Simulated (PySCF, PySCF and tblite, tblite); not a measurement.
# C6H12O: a path driven as ring inversion, and NMR exchange

How fast is ring inversion in C6H12O (`C[C@H]1CCCCO1`), and when do the exchanging lines merge?

Programs: PySCF 2.14.0 with density-fitted response routines of our own, and tblite 0.8.0. All values are computed, except where a source is named. Atoms count from 0 throughout.

## 1. The starting structure

19 atoms, charge 0, multiplicity 1; geometry from: force field or distance geometry start.

Bonds of the start (Å): C0–C1 1.54, C0–H7 1.09, C0–H8 1.09, C0–H9 1.09, C1–C2 1.51, C1–H10 1.10, C1–O6 1.43, C2–C3 1.54, C2–H11 1.09, C2–H12 1.09, C3–C4 1.54, C3–H13 1.09, C3–H14 1.11, C4–C5 1.51, C4–H15 1.10, C4–H16 1.10, C5–H17 1.10, C5–H18 1.09, C5–O6 1.43.

## 2. GFN2-xTB relaxation, start minimum

Job settings and geometry (Å):

```
{"job": {"xc": "GFN2-xTB", "basis": "xTB", "kind": "relax"}, "charge": 0, "multiplicity": 1}
C      2.324300    -0.760700     0.027400
C      0.948000    -0.154800     0.338400
C      0.456600     0.704200    -0.803900
C     -0.966300     1.217000    -0.533800
C     -1.879700     0.048600    -0.134500
C     -1.257900    -0.784800     0.964900
O      0.046100    -1.237100     0.584300
H      2.667900    -1.377700     0.863300
H      2.267900    -1.411300    -0.850900
H      3.056000     0.021600    -0.150500
H      1.035600     0.437500     1.262200
H      1.116100     1.552900    -0.974800
H      0.419900     0.116600    -1.720800
H     -1.359500     1.727500    -1.406900
H     -0.940200     1.946600     0.296300
H     -2.862200     0.425700     0.181300
H     -2.028300    -0.579300    -1.021900
H     -1.182100    -0.220900     1.902100
H     -1.872100    -1.662300     1.170300
```

On the command line:

```console
OMP_NUM_THREADS=1 python ens_run.py task.json out
```

One launch serves the whole session.

What it wrote:

```text
step      E/eV     max force
  0    -627.06196    0.888
  1    -627.09592    0.303
  2    -627.10144    0.288
  3    -627.10752    0.218
  4    -627.11239    0.170
  5    -627.11589    0.112
  6    -627.11742    0.070
  7    -627.11830    0.073
  8    -627.11911    0.060
  9    -627.11984    0.060
 10    -627.12039    0.059
 11    -627.12082    0.065
 12    -627.12124    0.055
 13    -627.12164    0.052
 14    -627.12195    0.041
 15    -627.12220    0.034
 16    -627.12243    0.038
 17    -627.12268    0.035
 18    -627.12296    0.038
 19    -627.12321    0.043
 20    -627.12343    0.041
 21    -627.12363    0.034
 22    -627.12382    0.034
 23    -627.12399    0.025
 24    -627.12409    0.023
 25    -627.12417    0.018
 26    -627.12422    0.019
 27    -627.12427    0.018
 28    -627.12431    0.012
 29    -627.12434    0.011
 30    -627.12436    0.009
 31    -627.12437    0.008
 32    -627.12438    0.006
 33    -627.12439    0.006
 34    -627.12439    0.005
 35    -627.12440    0.005
 36    -627.12440    0.004
 37    -627.12440    0.004
 38    -627.12441    0.004
 39    -627.12441    0.004
 40    -627.12441    0.005
 41    -627.12442    0.004
 42    -627.12442    0.004
 43    -627.12442    0.003
 44    -627.12442    0.003
```

Relaxing gained 0.062 eV and moved the atoms by 0.04 Å on average (rms).

## 3. Relaxed scan, ring torsion 1 driven

Job settings and geometry (Å):

```
{"job": {"xc": "GFN2-xTB", "basis": "xTB", "coordinate": [["t", [1, 2, 3, 4], 1.0]], "kind": "drive"}, "charge": 0, "multiplicity": 1}
C      2.308083    -0.769896     0.035002
C      0.946174    -0.159257     0.338500
C      0.432860     0.700796    -0.822537
C     -0.966055     1.224940    -0.504896
C     -1.874208     0.045808    -0.164285
C     -1.232248    -0.774414     0.955130
O      0.053536    -1.226431     0.607332
H      2.632187    -1.381650     0.872098
H      2.237730    -1.401909    -0.845993
H      3.039912     0.013313    -0.142032
H      1.018724     0.476478     1.240708
H      1.123370     1.527469    -0.995942
H      0.395762     0.084316    -1.723049
H     -1.365443     1.781758    -1.354670
H     -0.914960     1.904287     0.350328
H     -2.859211     0.390377     0.153042
H     -1.993708    -0.588977    -1.044243
H     -1.177838    -0.163446     1.871831
H     -1.814470    -1.674312     1.166216
```

What it wrote:

```text
point  coordinate     E/eV
  0    -41.900     -627.07241
  1    -28.600     -626.95809
  2    -14.900     -626.82410
  3     -0.700     -626.71887
  4     13.700     -626.68554
  5     28.000     -626.73097
  6     41.900     -626.82013
  7     55.200     -626.89902
```

The highest point is number 4, 8.9 kcal/mol above the first.

## 4. Relaxed scan, ring torsion 4 driven

Job settings and geometry (Å):

```
{"job": {"xc": "GFN2-xTB", "basis": "xTB", "coordinate": [["t", [4, 5, 6, 1], 1.0]], "kind": "drive"}, "charge": 0, "multiplicity": 1}
C      2.140437    -0.812508    -0.352666
C      1.004732    -0.199061     0.458202
C      0.435490     1.068391    -0.214215
C     -0.828141     0.702563    -0.986223
C     -1.890428     0.207160    -0.002446
C     -1.215984    -0.693141     1.051714
O      0.012337    -1.203101     0.596680
H      2.445441    -1.750592     0.102568
H      1.804323    -1.014840    -1.366144
H      2.990235    -0.136084    -0.383114
H      1.380183     0.062190     1.465065
H      0.189044     1.820201     0.538675
H      1.185036     1.494392    -0.881406
H     -0.592126    -0.093333    -1.694885
H     -1.200479     1.560640    -1.547039
H     -2.367651     1.053700     0.493868
H     -2.659976    -0.346556    -0.540807
H     -1.057364    -0.132252     1.986174
H     -1.830990    -1.566639     1.277309
```

What it wrote:

```text
point  coordinate     E/eV
  0     54.600     -626.87760
  1     40.200     -626.80252
  2     25.700     -626.73974
  3     11.000     -626.71510
  4     -3.800     -626.74269
  5    -18.600     -626.82115
  6    -33.000     -626.93616
  7    -47.000     -627.03653
  8    -60.300     -627.06883
```

The highest point is number 3, 3.7 kcal/mol above the first.

## 5. Nudged elastic band, leg 1

Job settings and geometry (Å):

```
{"job": {"xc": "GFN2-xTB", "basis": "xTB", "kind": "neb"}, "charge": 0, "multiplicity": 1}
C      2.308083    -0.769896     0.035002
C      0.946174    -0.159257     0.338500
C      0.432860     0.700796    -0.822537
C     -0.966055     1.224940    -0.504896
C     -1.874208     0.045808    -0.164285
C     -1.232248    -0.774414     0.955130
O      0.053536    -1.226431     0.607332
H      2.632187    -1.381650     0.872098
H      2.237730    -1.401909    -0.845993
H      3.039912     0.013313    -0.142032
H      1.018724     0.476478     1.240708
H      1.123370     1.527469    -0.995942
H      0.395762     0.084316    -1.723049
H     -1.365443     1.781758    -1.354670
H     -0.914960     1.904287     0.350328
H     -2.859211     0.390377     0.153042
H     -1.993708    -0.588977    -1.044243
H     -1.177838    -0.163446     1.871831
H     -1.814470    -1.674312     1.166216
```

What it wrote:

```text
image   E - E0 / eV
  0       0.0000
  1       0.1220
  2       0.3072
  3       0.4396
  4       0.3851
  5       0.2599
  6       0.2065
```

The highest point is number 3, 10.1 kcal/mol above the first.

## 6. Saddle search, leg 1

Job settings and geometry (Å):

```
{"job": {"xc": "GFN2-xTB", "basis": "xTB", "kind": "saddle"}, "charge": 0, "multiplicity": 1}
C      2.254359    -0.871815    -0.134059
C      0.972288    -0.237194     0.392596
C      0.511843     0.944283    -0.494849
C     -0.999389     1.034965    -0.814187
C     -1.930582     0.071102    -0.051999
C     -1.195146    -0.730788     1.017371
O      0.005579    -1.257129     0.514882
H      2.611988    -1.621635     0.566907
H      2.058229    -1.358597    -1.085422
H      3.019843    -0.111420    -0.264334
H      1.163768     0.159550     1.407927
H      0.822650     1.861195     0.008814
H      1.054955     0.897734    -1.439451
H     -1.137728     0.845061    -1.879117
H     -1.321624     2.062078    -0.635807
H     -2.746545     0.619546     0.420042
H     -2.364642    -0.633035    -0.762623
H     -0.980323    -0.093183     1.889855
H     -1.799523    -1.580719     1.343452
```

What it wrote:

```text
step      E/eV     max force
  0    -626.68486   0.0560
  1    -626.68716   0.0870
  2    -626.68860   0.0854
  3    -626.68913   0.1593
  4    -626.68999   0.0249
  5    -626.69084   0.0359
  6    -626.69176   0.0178
  7    -626.69267   0.0668
  8    -626.69223   0.0075
  9    -626.69283   0.0214
 10    -626.69341   0.0247
 11    -626.69401   0.0132
 12    -626.69473   0.0403
 13    -626.69433   0.0052
 14    -626.69477   0.0140
 15    -626.69522   0.0156
 16    -626.69570   0.0084
 17    -626.69635   0.0253
 18    -626.69597   0.0047
 19    -626.69635   0.0091
 20    -626.69675   0.0102
 21    -626.69717   0.0064
 22    -626.69778   0.0162
 23    -626.69843   0.0183
 24    -626.69913   0.0170
 25    -626.70015   0.0274
 26    -626.70131   0.0170
 27    -626.70279   0.0510
 28    -626.70198   0.0071
 29    -626.70290   0.0176
 30    -626.70382   0.0210
 31    -626.70475   0.0116
 32    -626.70589   0.0352
 33    -626.70525   0.0055
 34    -626.70591   0.0127
 35    -626.70652   0.0140
 36    -626.70709   0.0073
 37    -626.70773   0.0235
 38    -626.70738   0.0037
lowest wavenumbers (cm-1): -155.9 39.8 231.8 303.6 350.3 400.3
```

Point group C1; 1 imaginary mode, 156i cm⁻¹, carried by C2, C0, C3, H12. It was not shown to link both ends.

## 7. Saddle search, leg 1

Job settings and geometry (Å):

```
{"job": {"xc": "GFN2-xTB", "basis": "xTB", "kind": "saddle"}, "charge": 0, "multiplicity": 1}
C      2.245685    -0.864685    -0.156454
C      0.979278    -0.228437     0.403268
C      0.509531     0.958733    -0.470736
C     -0.992328     1.007025    -0.832421
C     -1.931049     0.075327    -0.038749
C     -1.191435    -0.732500     1.025770
O      0.012502    -1.249348     0.522258
H      2.598890    -1.636455     0.521744
H      2.025651    -1.323517    -1.116639
H      3.021439    -0.113747    -0.280061
H      1.189753     0.151723     1.421904
H      0.779016     1.878961     0.049284
H      1.078381     0.944449    -1.400992
H     -1.090916     0.762184    -1.890533
H     -1.334060     2.036937    -0.720385
H     -2.720965     0.651639     0.443721
H     -2.405426    -0.624158    -0.727807
H     -0.983403    -0.103520     1.906632
H     -1.790546    -1.590609     1.340197
```

What it wrote:

```text
step      E/eV     max force
  0    -626.68554   0.0534
  1    -626.68775   0.0875
  2    -626.68882   0.1430
  3    -626.69004   0.1428
  4    -626.69113   0.1636
  5    -626.69240   0.1483
  6    -626.69490   0.0244
  7    -626.69571   0.1046
  8    -626.69546   0.0108
  9    -626.69618   0.0338
 10    -626.69577   0.0066
 11    -626.69621   0.0071
 12    -626.69667   0.0132
 13    -626.69715   0.0132
 14    -626.69785   0.0207
 15    -626.69862   0.0225
 16    -626.69948   0.0132
 17    -626.70066   0.0373
 18    -626.69999   0.0064
 19    -626.70069   0.0132
 20    -626.70144   0.0146
 21    -626.70221   0.0091
 22    -626.70326   0.0228
 23    -626.70432   0.0276
 24    -626.70535   0.0288
 25    -626.70630   0.0301
 26    -626.70717   0.0162
 27    -626.70796   0.0509
 28    -626.70759   0.0064
 29    -626.70806   0.0167
 30    -626.70844   0.0202
 31    -626.70874   0.0103
 32    -626.70894   0.0351
 33    -626.70887   0.0036
lowest wavenumbers (cm-1): -147.0 37.7 233.0 306.2 353.2 399.0
```

Point group C1; 1 imaginary mode, 147i cm⁻¹, carried by C2, C0, H12, H11. It was not shown to link both ends.

## 8. Nudged elastic band, leg 2

Job settings and geometry (Å):

```
{"job": {"xc": "GFN2-xTB", "basis": "xTB", "kind": "neb"}, "charge": 0, "multiplicity": 1}
C      2.140437    -0.812508    -0.352666
C      1.004732    -0.199061     0.458202
C      0.435490     1.068391    -0.214215
C     -0.828141     0.702563    -0.986223
C     -1.890428     0.207160    -0.002446
C     -1.215984    -0.693141     1.051714
O      0.012337    -1.203101     0.596680
H      2.445441    -1.750592     0.102568
H      1.804323    -1.014840    -1.366144
H      2.990235    -0.136084    -0.383114
H      1.380183     0.062190     1.465065
H      0.189044     1.820201     0.538675
H      1.185036     1.494392    -0.881406
H     -0.592126    -0.093333    -1.694885
H     -1.200479     1.560640    -1.547039
H     -2.367651     1.053700     0.493868
H     -2.659976    -0.346556    -0.540807
H     -1.057364    -0.132252     1.986174
H     -1.830990    -1.566639     1.277309
```

What it wrote:

```text
image   E - E0 / eV
  0       0.0000
  1       0.0447
  2       0.1530
  3       0.2028
  4       0.0253
  5      -0.1129
  6      -0.1535
```

The highest point is number 3, 4.7 kcal/mol above the first.

## 9. Saddle search, leg 2

Job settings and geometry (Å):

```
{"job": {"xc": "GFN2-xTB", "basis": "xTB", "kind": "saddle"}, "charge": 0, "multiplicity": 1}
C      2.040533    -0.832785    -0.355278
C      1.081281    -0.033961     0.535636
C      0.458606     1.128348    -0.242694
C     -0.780240     0.653352    -0.988800
C     -1.811457     0.261392     0.059476
C     -1.249638    -0.806609     1.008362
O      0.155857    -0.958433     1.094216
H      2.350485    -1.730622     0.171597
H      1.551238    -1.128531    -1.279905
H      2.919739    -0.239482    -0.593145
H      1.665198     0.372632     1.379094
H      0.170150     1.928648     0.443220
H      1.206627     1.524965    -0.929873
H     -0.537128    -0.202922    -1.620271
H     -1.173013     1.448779    -1.623719
H     -2.085802     1.156143     0.623132
H     -2.717253    -0.127270    -0.407273
H     -1.627383    -0.619388     2.024966
H     -1.617801    -1.794256     0.701260
```

What it wrote:

```text
step      E/eV     max force
  0    -626.71511   0.0240
  1    -626.71957   0.0763
  2    -626.71761   0.0209
  3    -626.71967   0.0383
  4    -626.72095   0.0643
  5    -626.72213   0.0535
  6    -626.72333   0.0256
  7    -626.72377   0.0441
  8    -626.72403   0.0091
  9    -626.72409   0.0265
 10    -626.72412   0.0083
 11    -626.72414   0.0022
lowest wavenumbers (cm-1): -200.9 41.0 221.1 281.1 350.5 387.1
```

Point group C1; 1 imaginary mode, 201i cm⁻¹, carried by O6, C5, H18, H17. It was not shown to link both ends.

## 10. Saddle search, leg 2

Job settings and geometry (Å):

```
{"job": {"xc": "GFN2-xTB", "basis": "xTB", "kind": "saddle"}, "charge": 0, "multiplicity": 1}
C      2.036734    -0.832349    -0.356698
C      1.081064    -0.030857     0.536011
C      0.457596     1.129706    -0.245308
C     -0.781507     0.650795    -0.988484
C     -1.809319     0.263847     0.064682
C     -1.246022    -0.807706     1.008470
O      0.159163    -0.957348     1.095842
H      2.337316    -1.737229     0.164611
H      1.543285    -1.118371    -1.282518
H      2.921050    -0.245189    -0.591691
H      1.663780     0.376992     1.379957
H      0.169357     1.930829     0.439705
H      1.206996     1.526237    -0.931620
H     -0.540082    -0.209104    -1.615600
H     -1.173138     1.440631    -1.630629
H     -2.074920     1.157825     0.633761
H     -2.718715    -0.118938    -0.400434
H     -1.622668    -0.625928     2.026003
H     -1.609968    -1.793844     0.693941
```

What it wrote:

```text
step      E/eV     max force
  0    -626.71510   0.0271
  1    -626.71961   0.0792
  2    -626.71740   0.0172
  3    -626.71942   0.0431
  4    -626.71836   0.0122
  5    -626.71934   0.0152
  6    -626.72027   0.0073
  7    -626.72135   0.0154
  8    -626.72222   0.0156
  9    -626.72291   0.0153
 10    -626.72342   0.0145
 11    -626.72388   0.0146
 12    -626.72405   0.0223
 13    -626.72412   0.0037
lowest wavenumbers (cm-1): -202.0 43.1 220.4 280.2 351.0 387.0
```

Point group C1; 1 imaginary mode, 202i cm⁻¹, carried by O6, C5, H18, H17. It was not shown to link both ends.

## 11. Shieldings, start: B3LYP/pcSseg-1

Job settings and geometry (Å):

```
{"job": {"kind": "nmr", "xc": "B3LYP", "basis": "pcSseg-1", "pop": false}, "charge": 0, "multiplicity": 1}
C      2.308083    -0.769896     0.035002
C      0.946174    -0.159257     0.338500
C      0.432860     0.700796    -0.822537
C     -0.966055     1.224940    -0.504896
C     -1.874208     0.045808    -0.164285
C     -1.232248    -0.774414     0.955130
O      0.053536    -1.226431     0.607332
H      2.632187    -1.381650     0.872098
H      2.237730    -1.401909    -0.845993
H      3.039912     0.013313    -0.142032
H      1.018724     0.476478     1.240708
H      1.123370     1.527469    -0.995942
H      0.395762     0.084316    -1.723049
H     -1.365443     1.781758    -1.354670
H     -0.914960     1.904287     0.350328
H     -2.859211     0.390377     0.153042
H     -1.993708    -0.588977    -1.044243
H     -1.177838    -0.163446     1.871831
H     -1.814470    -1.674312     1.166216
```

What it wrote:

```text
coarse grid: 15048 points
cycle   1  E = -310.8874629765  dE =  7.544e-01  |g| = 6.896e-01  |ddm| = 3.726e+00
cycle   2  E = -310.7779609676  dE =  1.095e-01  |g| = 1.028e+00  |ddm| = 1.702e+00
cycle   3  E = -310.9849013682  dE = -2.069e-01  |g| = 1.297e-01  |ddm| = 1.205e+00
cycle   4  E = -310.9878373569  dE = -2.936e-03  |g| = 4.265e-02  |ddm| = 1.250e-01
cycle   5  E = -310.9882332607  dE = -3.959e-04  |g| = 8.909e-03  |ddm| = 3.904e-02
cycle   6  E = -310.9882483240  dE = -1.506e-05  |g| = 2.569e-03  |ddm| = 9.891e-03
cycle   7  E = -310.9882498416  dE = -1.518e-06  |g| = 4.166e-04  |ddm| = 2.201e-03
final grid: 142920 points
cycle   8  E = -311.0586723134  dE = -5.234e-05  |g| = 7.846e-03  |ddm| = 2.817e-02
cycle   9  E = -311.0586616917  dE =  1.062e-05  |g| = 1.063e-02  |ddm| = 1.331e-02
cycle  10  E = -311.0586863988  dE = -2.471e-05  |g| = 1.210e-03  |ddm| = 7.879e-03
cycle  11  E = -311.0586866602  dE = -2.614e-07  |g| = 2.651e-04  |ddm| = 1.246e-03
cycle  12  E = -311.0586866735  dE = -1.331e-08  |g| = 6.235e-05  |ddm| = 3.019e-04
cycle  13  E = -311.0586866742  dE = -6.841e-10  |g| = 2.393e-05  |ddm| = 7.267e-05
converged SCF energy = -311.0586866742

GIAO shielding tensors (ppm)
atom      isotropic    diamagn.    paramagn.     s11        s22        s33       span
  0 C      156.413     245.245     -88.831    138.086    148.065    183.089     45.002
  1 C      101.575     244.843    -143.267     81.083     89.761    133.881     52.798
  2 C      142.505     249.621    -107.116    129.132    143.258    155.125     25.993
  3 C      152.220     246.992     -94.772    147.157    152.307    157.196     10.039
  4 C      149.984     248.726     -98.742    140.658    149.862    159.433     18.775
  5 C      107.710     243.296    -135.586     83.223     94.002    145.907     62.685
  6 O      250.088     399.457    -149.369    217.487    244.605    288.171     70.684
  7 H       30.334      28.802       1.532     26.397     27.965     36.638     10.241
  8 H       30.674      29.998       0.676     27.299     29.283     35.440      8.141
  9 H       30.909      29.093       1.816     27.010     28.830     36.886      9.876
 10 H       28.510      32.476      -3.966     26.502     27.138     31.888      5.386
 11 H       30.417      31.994      -1.576     25.977     29.749     35.526      9.549
 12 H       30.654      32.773      -2.119     27.116     30.239     34.606      7.490
 13 H       29.954      29.894       0.060     25.396     27.777     36.689     11.292
 14 H       30.401      31.580      -1.179     27.183     28.473     35.548      8.366
 15 H       30.524      29.412       1.112     26.632     27.984     36.955     10.323
 16 H       30.294      31.096      -0.802     27.193     28.079     35.609      8.416
 17 H       28.242      30.405      -2.163     23.335     27.908     33.483     10.147
 18 H       27.615      28.911      -1.296     22.938     26.961     32.946     10.008
```

It took 21 s on 1 thread of Arm Neoverse V1, shared host; peak memory 0.88 GiB.

Key values: HOMO -6.87 eV, LUMO 1.25 eV; dipole 1.36 D.

[end of part 1 of 2]
